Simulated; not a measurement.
# Y3Pd2: a trial structure relaxed, part 3 of 4

Aim: relax Y3Pd2 from this start, corundum type (R-3c, No. 167), and see where it ends.

DFT PBE, scalar-relativistic, plane waves, PAW. The steps go on from the part before.

## Step 4: Relaxing cell and atoms

File input.yaml:

```yaml
crystal:
  lattice:
    - [3.480233067, 2.009313498, 6.3970928558]
    - [-3.480233067, 2.009313498, 6.3970928558]
    - [0.0, -4.0186269961, 6.3970928558]
  atoms:
    - { symbol: "Y", position: [0.6206121606, 0.8793878394, 0.25] }
    - { symbol: "Y", position: [0.25, 0.6206121606, 0.8793878394] }
    - { symbol: "Y", position: [0.8793878394, 0.25, 0.6206121606] }
    - { symbol: "Y", position: [0.3793878394, 0.1206121606, 0.75] }
    - { symbol: "Y", position: [0.75, 0.3793878394, 0.1206121606] }
    - { symbol: "Y", position: [0.1206121606, 0.75, 0.3793878394] }
    - { symbol: Pd, position: [0.3213113904, 0.3213113904, 0.3213113904] }
    - { symbol: Pd, position: [0.1786886096, 0.1786886096, 0.1786886096] }
    - { symbol: Pd, position: [0.6786886096, 0.6786886096, 0.6786886096] }
    - { symbol: Pd, position: [0.8213113904, 0.8213113904, 0.8213113904] }
basis:
  ecutwfc: 420
kpoints:
  mp_grid: { grid: [6, 6, 6] }
hamiltonian:
  xc: pbe
scf:
  occupations: { method: gaussian, width: 0.1 }
output:
  forces: true
  stress: true
  eigenvalues: true
relax:
  adjacent_minimum: "off"
  f_tol: 0.01
  max_steps: 80
  cell: { stress_tol: 0.05 }
```

On the command line:

```sh
$ dft run input.yaml --threads 1 --pin off --max-ram 2560MiB --backend cpu --events-out ev --progress --plain --runs-dir out
```

What it wrote:

```text
Warning: RAYON_NUM_THREADS=1 ignored (pool sized by the plan → 1); use --threads N
Engine: dft, aarch64-unknown-linux-gnu
Pseudopotentials: kind: paw
Pseudopotential: Y, paw, valence charge 11, recommended cutoff 420 eV (normal), Y.paw
Pseudopotential: Pd, paw, valence charge 18, recommended cutoff 420 eV (normal), Pd.paw
Functional definition: PBE
  parameter kappa = 0.804
  parameter beta = 0.06672455060314922
  exchange = pbe_x(kappa = kappa, mu = beta*pi^2/3)
  correlation = pbe_c(beta = beta)
Crystal: 10 atoms, lattice volume = 268.405 Å³
Basis set: ecut = 420 eV, 5271 PW (Γ), exchange–correlation on 108×108×108 points (8 copies of the dense FFT grid, shifted against one another)
Bands: 83, of which v1, the nominal top of the filled ones, is band 69 counted from 1 (68 counted from 0)
Symmetry: 12 space group operations
Space group: R-3c (ITA 167), of the structure as read, at distance tolerance 6.5e-5 Å
k-points: 32 of 216
Non-local potential: Y, projectors of the file, l = 0: 3, l = 1: 2, l = 2: 2, l = 3: 1
Non-local potential: Pd, projectors of the file, l = 0: 2, l = 1: 2, l = 2: 2, l = 3: 1
PAW form: soft (Blöchl's): semilocal exchange-correlation on the pseudo side does not see the compensation charge
PAW one-centre angular grid: Y, 590 points (default); XC on 64 Gauss nodes
PAW one-centre angular grid: Pd, 590 points (default); XC on 64 Gauss nodes
Initial density: superposition of atomic densities (neutral atoms: chi_scale 0, normalization atom), corrected by the library's trained network
Initial wavefunctions: pseudopotential atomic-orbital guess
Functional: x = pbe(κ = 0.804, μ = 0.2195149727645171), c = pbe(β = 0.06672455060314922)
SCF iter   1: F=—  HF=-50989.598021 eV  |F-HF|=—  |Δ(HF+E_count)|=         —  Δρ=3.75e-3  dr2=5.87e-2  ethr=1.77e-3  ⟨swp⟩=5.4  Hψ=9054  notcnv=0
preconditioner: auto → Kerker (q_TF=auto, 2.442 Å⁻¹)  [metal: Δε(μ)=0.018 eV  Ē_g=4.230 eV  σ=0.100 eV  W_gap=0.10  n_scr=58 (ndim 8)  ℏωp=17.3 eV  f_vac=0.000  D(μ)=6.26/eV (n_scr^D=34)]
SCF iter   2: F=—  HF=-50989.595591 eV  |F-HF|=—  |Δ(HF+E_count)|=   2.43e-3  Δρ=2.02e-3  dr2=8.85e-3  ethr=4.25e-5  ⟨swp⟩=2.0  Hψ=3797  notcnv=0
SCF iter   3: F=—  HF=-50989.595566 eV  |F-HF|=—  |Δ(HF+E_count)|=   2.54e-5  Δρ=1.07e-3  dr2=4.65e-3  ethr=6.41e-6  ⟨swp⟩=2.0  Hψ=3055  notcnv=0
SCF iter   4: F=—  HF=-50989.595618 eV  |F-HF|=—  |Δ(HF+E_count)|=   5.22e-5  Δρ=2.42e-4  dr2=1.83e-4  ethr=3.37e-6  ⟨swp⟩=2.0  Hψ=3441  notcnv=0
SCF iter   5: F=—  HF=-50989.595625 eV  |F-HF|=—  |Δ(HF+E_count)|=   6.46e-6  Δρ=5.63e-5  dr2=1.38e-5  ethr=1.33e-7  ⟨swp⟩=2.2  Hψ=3430  notcnv=0
SCF iter   6: F=—  HF=-50989.595379 eV  |F-HF|=—  |Δ(HF+E_count)|=   2.45e-4  Δρ=1.29e-5  dr2=7.09e-7  ethr=1.00e-8  ⟨swp⟩=2.0  Hψ=2797  notcnv=0
SCF iter   7: F=-50989.595379 eV  HF=-50989.595379 eV  |F-HF|=7.90e-9  |Δ(HF+E_count)|=   9.03e-8  Δρ=3.06e-6  dr2=4.36e-8  ethr=7.25e-11  ⟨swp⟩=8.7  Hψ=9894  notcnv=0
SCF 1 converged in 7 iterations: F = -50989.595379 eV  dr2 = 4.36e-8
relax step   1: F+E_penalty+E_count = -50989.59537949 eV  Δ(F+E_penalty+E_count) = +0.000e0 eV  max|allowed force component| = 2.463e-2 eV/Å  Δτ_max = 0.0000 Å  P = -0.058 GPa  Ω = 268.405 Å³  (7 SCF iters, dr2 threshold 1.00e-7 eV, accepted)
Crystal: 10 atoms, lattice volume = 267.383 Å³
Basis set: ecut = 420 eV, 5241 PW (Γ), exchange–correlation on 108×108×108 points (8 copies of the dense FFT grid, shifted against one another)
Initial density: handed on by an earlier stage of this run
Initial wavefunctions: those handed on with the density
iter 1 solved again at ethr=5.89e-6 eV; its pass at ethr=3.10e-3 eV (dr2=8.13e-3 eV) is discarded
SCF iter   1: F=—  HF=-50989.600558 eV  |F-HF|=—  |Δ(HF+E_count)|=         —  Δρ=1.31e-3  dr2=7.19e-3  ethr=5.89e-6  ⟨swp⟩=2.0  Hψ=13826  notcnv=0
preconditioner: auto → Kerker (q_TF=auto, 2.444 Å⁻¹)  [metal: Δε(μ)=0.028 eV  Ē_g=4.178 eV  σ=0.100 eV  W_gap=0.16  n_scr=58 (ndim 8)  ℏωp=17.3 eV  f_vac=0.000  D(μ)=6.69/eV (n_scr^D=52)]
SCF iter   2: F=—  HF=-50989.599520 eV  |F-HF|=—  |Δ(HF+E_count)|=   1.04e-3  Δρ=7.20e-4  dr2=9.82e-4  ethr=5.21e-6  ⟨swp⟩=2.0  Hψ=3367  notcnv=0
SCF iter   3: F=—  HF=-50989.599381 eV  |F-HF|=—  |Δ(HF+E_count)|=   1.40e-4  Δρ=3.50e-4  dr2=3.46e-4  ethr=7.12e-7  ⟨swp⟩=2.0  Hψ=3329  notcnv=0
SCF iter   4: F=—  HF=-50989.599347 eV  |F-HF|=—  |Δ(HF+E_count)|=   3.39e-5  Δρ=6.21e-5  dr2=8.30e-6  ethr=2.50e-7  ⟨swp⟩=2.0  Hψ=3592  notcnv=0
SCF iter   5: F=—  HF=-50989.599093 eV  |F-HF|=—  |Δ(HF+E_count)|=   2.53e-4  Δρ=1.36e-5  dr2=5.88e-7  ethr=6.01e-9  ⟨swp⟩=2.0  Hψ=3590  notcnv=0
SCF iter   6: F=-50989.599094 eV  HF=-50989.599094 eV  |F-HF|=1.32e-8  |Δ(HF+E_count)|=   1.39e-7  Δρ=3.76e-6  dr2=3.76e-8  ethr=2.22e-10  ⟨swp⟩=5.3  Hψ=8777  notcnv=0
SCF 2 converged in 6 iterations: F = -50989.599094 eV  dr2 = 3.76e-8
relax step   2: F+E_penalty+E_count = -50989.59909359 eV  Δ(F+E_penalty+E_count) = -3.714e-3 eV  max|allowed force component| = 1.904e-2 eV/Å  Δτ_max = 0.0050 Å  P = +0.063 GPa  Ω = 267.383 Å³  energy of the carried Pulay correction = +1.148e-4 eV  (6 SCF iters, dr2 threshold 3.06e-7 eV, accepted)
Crystal: 10 atoms, lattice volume = 268.081 Å³
Basis set: ecut = 420 eV, 5247 PW (Γ), exchange–correlation on 108×108×108 points (8 copies of the dense FFT grid, shifted against one another)
iter 1 solved again at ethr=2.91e-6 eV; its pass at ethr=3.10e-3 eV (dr2=4.01e-3 eV) is discarded
SCF iter   1: F=—  HF=-50989.600481 eV  |F-HF|=—  |Δ(HF+E_count)|=         —  Δρ=7.99e-4  dr2=4.56e-3  ethr=2.91e-6  ⟨swp⟩=2.0  Hψ=11458  notcnv=0
preconditioner: auto → Kerker (q_TF=auto, 2.442 Å⁻¹)  [metal: Δε(μ)=0.007 eV  Ē_g=4.199 eV  σ=0.100 eV  W_gap=0.04  n_scr=58 (ndim 8)  ℏωp=17.3 eV  f_vac=0.000  D(μ)=6.65/eV (n_scr^D=52)]
SCF iter   2: F=—  HF=-50989.599869 eV  |F-HF|=—  |Δ(HF+E_count)|=   6.12e-4  Δρ=4.22e-4  dr2=5.74e-4  ethr=2.91e-6  ⟨swp⟩=2.0  Hψ=3527  notcnv=0
SCF iter   3: F=—  HF=-50989.599766 eV  |F-HF|=—  |Δ(HF+E_count)|=   1.03e-4  Δρ=1.71e-4  dr2=2.67e-4  ethr=4.16e-7  ⟨swp⟩=2.0  Hψ=4454  notcnv=0
SCF iter   4: F=—  HF=-50989.599707 eV  |F-HF|=—  |Δ(HF+E_count)|=   5.86e-5  Δρ=4.26e-5  dr2=7.26e-6  ethr=1.93e-7  ⟨swp⟩=2.0  Hψ=3592  notcnv=0
SCF iter   5: F=—  HF=-50989.599465 eV  |F-HF|=—  |Δ(HF+E_count)|=   2.42e-4  Δρ=1.38e-5  dr2=9.90e-7  ethr=5.26e-9  ⟨swp⟩=2.0  Hψ=3542  notcnv=0
SCF iter   6: F=—  HF=-50989.599465 eV  |F-HF|=—  |Δ(HF+E_count)|=   1.70e-7  Δρ=3.82e-6  dr2=6.85e-8  ethr=7.18e-10  ⟨swp⟩=2.0  Hψ=3493  notcnv=0
SCF iter   7: F=-50989.599465 eV  HF=-50989.599465 eV  |F-HF|=7.86e-10  |Δ(HF+E_count)|=   1.36e-8  Δρ=1.00e-6  dr2=3.57e-9  ethr=1.89e-11  ⟨swp⟩=4.0  Hψ=8155  notcnv=0
SCF 3 converged in 7 iterations: F = -50989.599465 eV  dr2 = 3.57e-9
relax step   3: F+E_penalty+E_count = -50989.59946507 eV  Δ(F+E_penalty+E_count) = -3.715e-4 eV  max|allowed force component| = 6.902e-3 eV/Å  Δτ_max = 0.0055 Å  P = -0.049 GPa  Ω = 268.081 Å³  energy of the carried Pulay correction = +3.634e-5 eV  (7 SCF iters, dr2 threshold 2.61e-8 eV, accepted)
Crystal: 10 atoms, lattice volume = 267.916 Å³
iter 1 solved again at ethr=7.59e-8 eV; its pass at ethr=3.10e-3 eV (dr2=1.05e-4 eV) is discarded
SCF iter   1: F=—  HF=-50989.599804 eV  |F-HF|=—  |Δ(HF+E_count)|=         —  Δρ=1.72e-4  dr2=1.26e-4  ethr=7.59e-8  ⟨swp⟩=2.0  Hψ=11480  notcnv=0
preconditioner: auto → Kerker (q_TF=auto, 2.443 Å⁻¹)  [metal: Δε(μ)=0.007 eV  Ē_g=4.187 eV  σ=0.100 eV  W_gap=0.04  n_scr=58 (ndim 8)  ℏωp=17.3 eV  f_vac=0.000  D(μ)=6.65/eV (n_scr^D=52)]
SCF iter   2: F=—  HF=-50989.599793 eV  |F-HF|=—  |Δ(HF+E_count)|=   1.11e-5  Δρ=8.96e-5  dr2=1.50e-5  ethr=7.59e-8  ⟨swp⟩=2.0  Hψ=3565  notcnv=0
SCF iter   3: F=—  HF=-50989.599781 eV  |F-HF|=—  |Δ(HF+E_count)|=   1.16e-5  Δρ=3.93e-5  dr2=4.06e-6  ethr=1.09e-8  ⟨swp⟩=2.0  Hψ=4574  notcnv=0
SCF iter   4: F=—  HF=-50989.599527 eV  |F-HF|=—  |Δ(HF+E_count)|=   2.54e-4  Δρ=1.46e-5  dr2=4.56e-7  ethr=2.94e-9  ⟨swp⟩=2.0  Hψ=3518  notcnv=0
SCF iter   5: F=—  HF=-50989.599527 eV  |F-HF|=—  |Δ(HF+E_count)|=   1.12e-7  Δρ=3.12e-6  dr2=3.42e-8  ethr=3.30e-10  ⟨swp⟩=2.0  Hψ=3572  notcnv=0
SCF iter   6: F=-50989.599527 eV  HF=-50989.599527 eV  |F-HF|=2.84e-10  |Δ(HF+E_count)|=   6.33e-9  Δρ=6.36e-7  dr2=9.13e-10  ethr=5.87e-12  ⟨swp⟩=4.0  Hψ=8171  notcnv=0
SCF 4 converged in 6 iterations: F = -50989.599527 eV  dr2 = 9.13e-10
relax step   4: F+E_penalty+E_count = -50989.59952691 eV  Δ(F+E_penalty+E_count) = -6.184e-5 eV  max|allowed force component| = 3.693e-3 eV/Å  Δτ_max = 0.0007 Å  P = -0.001 GPa  Ω = 267.916 Å³  energy of the carried Pulay correction = +5.487e-5 eV  (6 SCF iters, dr2 threshold 8.10e-9 eV, accepted)
Initial wavefunctions: pseudopotential atomic-orbital guess (no wavefunctions were taken with the density)
iter 1 solved again at ethr=7.40e-8 eV; its pass at ethr=3.10e-3 eV (dr2=1.02e-4 eV) is discarded
SCF iter   1: F=—  HF=-50989.599664 eV  |F-HF|=—  |Δ(HF+E_count)|=         —  Δρ=5.52e-5  dr2=2.14e-7  ethr=7.40e-8  ⟨swp⟩=3.5  Hψ=15981  notcnv=0
preconditioner: auto → Kerker (q_TF=auto, 2.443 Å⁻¹)  [metal: Δε(μ)=0.007 eV  Ē_g=4.190 eV  σ=0.100 eV  W_gap=0.04  n_scr=58 (ndim 8)  ℏωp=17.3 eV  f_vac=0.000  D(μ)=6.65/eV (n_scr^D=46)]
SCF iter   2: F=—  HF=-50989.599450 eV  |F-HF|=—  |Δ(HF+E_count)|=   2.14e-4  Δρ=2.79e-5  dr2=5.44e-8  ethr=1.55e-10  ⟨swp⟩=2.0  Hψ=4634  notcnv=0
SCF iter   3: F=—  HF=-50989.599462 eV  |F-HF|=—  |Δ(HF+E_count)|=   1.19e-5  Δρ=2.12e-6  dr2=1.10e-8  ethr=3.95e-11  ⟨swp⟩=2.0  Hψ=3437  notcnv=0
SCF iter   4: F=—  HF=-50989.599462 eV  |F-HF|=—  |Δ(HF+E_count)|=   1.58e-8  Δρ=5.14e-7  dr2=1.71e-10  ethr=7.96e-12  ⟨swp⟩=2.0  Hψ=3336  notcnv=0
SCF iter   5: F=-50989.599462 eV  HF=-50989.599462 eV  |F-HF|=1.46e-11  |Δ(HF+E_count)|=   2.34e-9  Δρ=9.73e-8  dr2=3.69e-11  ethr=1.00e-12  ⟨swp⟩=5.2  Hψ=8903  notcnv=0
SCF 5 converged in 5 iterations: F = -50989.599462 eV  dr2 = 3.69e-11
relax step   5: F+E_penalty+E_count = -50989.59946217 eV  Δ(F+E_penalty+E_count) = +6.475e-5 eV  max|allowed force component| = 3.712e-3 eV/Å  Δτ_max = 0.0000 Å  P = -0.001 GPa  Ω = 267.916 Å³  stress off target by 3.46e-3 GPa  SCF on the basis re-selected at this cell (its energy is not comparable with the rows above)  (5 SCF iters)
basis re-selected at this cell: Δ(F+E_penalty+E_count) = +6.475e-5 eV, ΔP = +0.000 GPa vs the last step (what re-selecting the basis moved, of the pressure what is left beyond the Pulay correction that the steps carried, after the strain that the cell walked since its last selection, with what the two solves' SCF thresholds leave and, on support functions, any second-order correction that the steps lacked; it is no measure of the basis error at this ecutwfc). This SCF's stress stands 3.46e-3 GPa from its target on what of the cell is left free (relax.cell.stress_tol is 5.00e-2 GPa) and its largest allowed force component is 3.71e-3 eV/Å (relax.f_tol is 1.00e-2 eV/Å): within both
SCF converged after 5 iterations
Free energy (F): -50989.599462 eV
Harris-Foulkes:  -50989.599462 eV  (|F-HF|=1.46e-11)
Internal energy: -50989.566222 eV  (E = F + TS)
E sigma→0 (E₀):  -50989.582842 eV
Entropy (-TS):   -0.033241 eV (-3.324 meV/atom)
Fermi energy:    11.484958 eV
--- Per-component energies (eV) ---
  E_band       = -1836.019622
  E_kinetic    = 3889.605050
  E_local      = -15845.216917  (includes V_loc(G=0)·N_el)
  E_nonlocal   = 1159.117625
  E_hartree    = 6322.726422
  E_xc         = -1717.089114
  E_vxc        = -2043.601113  (∫ρ·V_xc dr)
  E_paw        = -31953.085274  (= ΣΔE_a)
  E_vpaw       = -1641.378337  (= ΣTr[D̂ρ^β])
  E_aug_tail   = 0.000852  (compensation charges beyond the density's cutoff)
  E_ewald      = -12845.624867
  E_smearing   = -0.033241  (= −TS)
  E_closure    = -0.000000  (closes the sum)
  Σ components = -50989.599462   (vs F -50989.599462, Δ=0.00e0)
--- Forces (eV/Å), atoms counted from 1 ---
  atom   1  Y     -0.00069190    -0.00000000    -0.00000000
  atom   2  Y      0.00034595    -0.00059920    -0.00000000
  atom   3  Y      0.00034595     0.00059920     0.00000000
  atom   4  Y      0.00069190     0.00000000     0.00000000
  atom   5  Y     -0.00034595     0.00059920     0.00000000
  atom   6  Y     -0.00034595    -0.00059920    -0.00000000
  atom   7  Pd    -0.00000000    -0.00000000     0.00371169
  atom   8  Pd    -0.00000000     0.00000000    -0.00371169
  atom   9  Pd     0.00000000     0.00000000    -0.00371169
  atom  10  Pd     0.00000000    -0.00000000     0.00371169
  max |Σ_I F_I| component: 1.04e-17 eV/Å
--- Stress (GPa, compression-positive) ---
       -0.003316       0.000000      -0.000000
        0.000000      -0.003316      -0.000000
       -0.000000      -0.000000       0.003456
  P = ⅓ Tr σ = -0.0011 GPa (-0.011 kbar)
--- Band table (eV; the first three rows and the last of 32) ---
  k-point 0: bands = ["-73.5121", "-73.5121", "-73.5031", "-73.5030", "-39.2891", "-39.2880", "-39.2466", "-39.2466", "-39.2449", "-39.2449", "-39.2357", "-39.2357", "-39.2344", "-39.2344", "-39.1802", "-39.1800", "-31.6095", "-31.5892", "-31.5861", "-31.5861", "-31.5806", "-31.5806", "-11.7479", "-11.6924", "-11.6924", "-11.6606", "-11.6606", "-11.6506", "-11.6455", "-11.6209", "-11.5749", "-11.5657", "-11.5657", "-11.5504", "-11.5504", "-11.4981", "-11.4944", "-11.4944", "-11.4642", "-11.4642", "5.8741", "7.1659", "7.2460", "7.4257", "7.4257", "7.5661", "7.5661", "7.6897", "7.6897", "7.6953", "7.6953", "7.9737", "7.9737", "8.2051", "8.2530", "8.2530", "8.4882", "8.4882", "8.5575", "8.5575", "8.6546", "8.8340", "9.8555", "10.1290", "10.2010", "10.2848", "10.4764", "10.4764", "11.2614", "11.2614", "11.6413", "11.6413", "11.6953", "11.9585", "12.1834", "12.1834", "12.7473", "12.7473", "13.6301", "13.6552", "13.6552", "13.7400", "13.7705"]
  k-point 1: bands = ["-73.5121", "-73.5121", "-73.5031", "-73.5030", "-39.2890", "-39.2881", "-39.2466", "-39.2465", "-39.2450", "-39.2450", "-39.2356", "-39.2356", "-39.2344", "-39.2344", "-39.1803", "-39.1801", "-31.6077", "-31.5891", "-31.5871", "-31.5858", "-31.5814", "-31.5812", "-11.7425", "-11.6968", "-11.6937", "-11.6751", "-11.6648", "-11.6313", "-11.6186", "-11.6156", "-11.5762", "-11.5719", "-11.5633", "-11.5521", "-11.5495", "-11.5028", "-11.4987", "-11.4964", "-11.4770", "-11.4678", "6.0336", "7.1536", "7.2595", "7.3766", "7.4198", "7.5154", "7.5323", "7.6529", "7.6579", "7.7406", "7.8188", "7.9412", "7.9462", "8.2068", "8.2345", "8.2777", "8.4362", "8.4975", "8.5498", "8.5683", "8.6234", "8.8794", "9.6357", "9.8701", "9.9693", "10.2135", "10.6872", "10.7522", "10.9777", "11.4270", "11.6749", "11.8534", "11.9117", "12.0136", "12.2216", "12.2390", "12.6276", "12.8348", "13.3880", "13.5881", "13.6468", "13.7010", "14.0308"]
  k-point 2: bands = ["-73.5121", "-73.5121", "-73.5031", "-73.5030", "-39.2888", "-39.2882", "-39.2463", "-39.2462", "-39.2454", "-39.2454", "-39.2353", "-39.2353", "-39.2347", "-39.2346", "-39.1803", "-39.1802", "-31.6028", "-31.5913", "-31.5873", "-31.5851", "-31.5833", "-31.5824", "-11.7322", "-11.7102", "-11.6839", "-11.6754", "-11.6569", "-11.6167", "-11.5978", "-11.5950", "-11.5868", "-11.5825", "-11.5574", "-11.5544", "-11.5467", "-11.5146", "-11.5115", "-11.5070", "-11.4900", "-11.4775", "6.4629", "7.1148", "7.2947", "7.3132", "7.4112", "7.4386", "7.4764", "7.6000", "7.6780", "7.7963", "7.8529", "7.8693", "7.9951", "8.1669", "8.1899", "8.3178", "8.3832", "8.4301", "8.5254", "8.5337", "8.6080", "8.6504", "9.5102", "9.5838", "9.7804", "10.1473", "10.7775", "10.9776", "11.0878", "11.6656", "11.7168", "11.7919", "12.0201", "12.1942", "12.4718", "12.5008", "12.5594", "13.0105", "13.2112", "13.2417", "13.5110", "13.6211", "13.8251"]
  k-point 31: bands = ["-73.5121", "-73.5121", "-73.5031", "-73.5031", "-39.2883", "-39.2883", "-39.2459", "-39.2459", "-39.2459", "-39.2459", "-39.2348", "-39.2348", "-39.2348", "-39.2348", "-39.1805", "-39.1805", "-31.5993", "-31.5993", "-31.5834", "-31.5834", "-31.5834", "-31.5834", "-11.6823", "-11.6823", "-11.6544", "-11.6544", "-11.6544", "-11.6544", "-11.6106", "-11.6106", "-11.5814", "-11.5814", "-11.5814", "-11.5814", "-11.5779", "-11.5779", "-11.4785", "-11.4785", "-11.4785", "-11.4785", "6.9701", "6.9701", "7.2821", "7.2821", "7.4509", "7.4509", "7.4509", "7.4509", "7.7300", "7.7300", "7.7300", "7.7300", "8.1577", "8.1577", "8.1577", "8.1577", "8.3638", "8.3638", "8.4423", "8.4423", "8.4423", "8.4423", "9.6756", "9.6756", "10.8756", "10.8756", "10.9351", "10.9351", "10.9351", "10.9351", "12.0178", "12.0178", "12.0178", "12.0178", "12.0912", "12.0912", "12.9956", "12.9956", "13.0777", "13.0777", "13.0777", "13.0777", "14.2036"]
--- Relaxed structure (4 steps of the walk, 4 accepted, 1 SCFs on fresh bases) ---
  F+E_penalty+E_count = -50989.59946217 eV   max|allowed force component| = 3.712e-3 eV/Å   (the final SCF, on the basis selected at the relaxed cell)
  cell:  # Å, volume = 267.9158 Å³
    - [3.464604972715281, 2.0002906136160967, 6.4431786832578535]
    - [-3.464604972715281, 2.0002906136160967, 6.4431786832578535]
    - [-5.384217618767571e-35, -4.000581227282553, 6.44317868324222]
  atoms:
    - { symbol: Y, position: [0.6204948973541988, 0.8795051026458012, 0.2500000000000001] }
    - { symbol: Y, position: [0.2499999999999999, 0.6204948973541987, 0.8795051026458012] }
    - { symbol: Y, position: [0.8795051026458011, 0.2499999999999999, 0.620494897354199] }
    - { symbol: Y, position: [0.37950510264580106, 0.12049489735419872, 0.7500000000000002] }
    - { symbol: Y, position: [0.75, 0.37950510264580106, 0.12049489735419894] }
    - { symbol: Y, position: [0.12049489735419877, 0.75, 0.3795051026458012] }
    - { symbol: Pd, position: [0.3212629562551872, 0.3212629562551872, 0.32126295625518725] }
    - { symbol: Pd, position: [0.17873704374481272, 0.17873704374481272, 0.17873704374481278] }
    - { symbol: Pd, position: [0.6787370437448126, 0.6787370437448126, 0.6787370437448127] }
    - { symbol: Pd, position: [0.8212629562551871, 0.8212629562551871, 0.8212629562551874] }
```

It took 3.9 min on 1 thread of Arm Neoverse V1, shared host; peak memory 0.85 GiB.

The steps of the relaxation:

```
step  energy from step 1 (eV/cell)  largest force component (eV/Å)  pressure (GPa)  volume (Å³)
   1                        0.0000                          0.0246           -0.06       268.40
   2                       -0.0037                          0.0190            0.06       267.38
   3                       -0.0041                          0.0069           -0.05       268.08
   4                       -0.0041                          0.0037            0.00       267.92
   5                       -0.0041                          0.0037            0.00       267.92
```

Step 1 is the start. Step 5 repeats the geometry before it on a plane-wave basis chosen anew for that cell, so its energy need not be comparable with the rows above.

Lengths and angles in the start's conventional setting:

|  | before | after | change |
| --- | --- | --- | --- |
| a (Å) | 6.960 | 6.929 | -0.4 % |
| b (Å) | 6.960 | 6.929 | -0.4 % |
| c (Å) | 19.191 | 19.330 | +0.7 % |
| volume (Å³/atom) | 26.84 | 26.79 | -0.2 % |
| shortest distance (Å) | 2.737 | 2.755 | +0.7 % |
| space group (0.01 Å) | R-3c | R-3c | same |

The run keeps the 12 symmetry operations of the start, so it could not have lowered the symmetry.

(Continued in part 4 of 4.)
